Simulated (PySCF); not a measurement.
# C13H16Si: the cost of one run

The runs use PySCF 2.14.0, with density-fitted response routines of our own; the level of theory stands in each step. All values are computed, except where a source is named. Atoms are numbered from 0 throughout.

### Step 1. Starting geometry

30 atoms, charge 0, multiplicity 1; geometry from: GFN2-xTB.

Bonds of the start (Å): C0–Si1 1.91, Si1–C2 1.91, Si1–C3 1.91, Si1–C4 1.91, C4–C5 1.38, C5–C6 1.40, C6–C7 1.37, C7–C8 1.41, C8–C9 1.41, C9–C10 1.37, C10–C11 1.40, C11–C12 1.37, C12–C13 1.41, C13–C4 1.42, C13–C8 1.42, C0–H14 1.09, C0–H15 1.09, C0–H16 1.08, C2–H17 1.08, C2–H18 1.09, C2–H19 1.09, C3–H20 1.09, C3–H21 1.09, C3–H22 1.09, C5–H23 1.08, C6–H24 1.08, C7–H25 1.08, C9–H26 1.08, C10–H27 1.08, C11–H28 1.08 and more.

### Step 2. Relaxing the molecule at PBE0-D3(BJ)/def2-SVP

Job settings and geometry (Å):

```
{"job": {"xc": "PBE0", "basis": "def2-SVP", "d3": "d3bj", "grid": 2, "kind": "geom"}, "charge": 0, "multiplicity": 1}
C     -2.331780     2.036920    -0.499190
Si    -2.097940     0.321430     0.313110
C     -2.170440     0.443480     2.219890
C     -3.576410    -0.755780    -0.231450
C     -0.475040    -0.496630    -0.261950
C     -0.539030    -1.686600    -0.950250
C      0.605650    -2.352640    -1.407250
C      1.843120    -1.825350    -1.174730
C      1.974800    -0.609240    -0.474180
C      3.245770    -0.049960    -0.224080
C      3.374660     1.127340     0.455290
C      2.229420     1.794930     0.912720
C      0.985770     1.275210     0.684760
C      0.809140     0.062200    -0.012850
H     -2.269260     1.965820    -1.581210
H     -3.307450     2.446690    -0.254270
H     -1.586100     2.757470    -0.179880
H     -1.419590     1.112940     2.626380
H     -3.141430     0.807030     2.543670
H     -2.016590    -0.529670     2.677130
H     -3.622020    -0.863670    -1.310160
H     -4.511710    -0.304020     0.084710
H     -3.532250    -1.750310     0.202820
H     -1.500200    -2.133180    -1.152890
H      0.498610    -3.285310    -1.943110
H      2.735720    -2.327540    -1.521240
H      4.119310    -0.577370    -0.581650
H      4.350810     1.550410     0.643290
H      2.338220     2.726290     1.449960
H      0.114770     1.798840     1.043030
```

**Question.** How long does this first job take on 8 threads of Intel Xeon Platinum 8259CL at 2.50GHz (Skylake/Cascade Lake), shared host?

About 5.3 min.
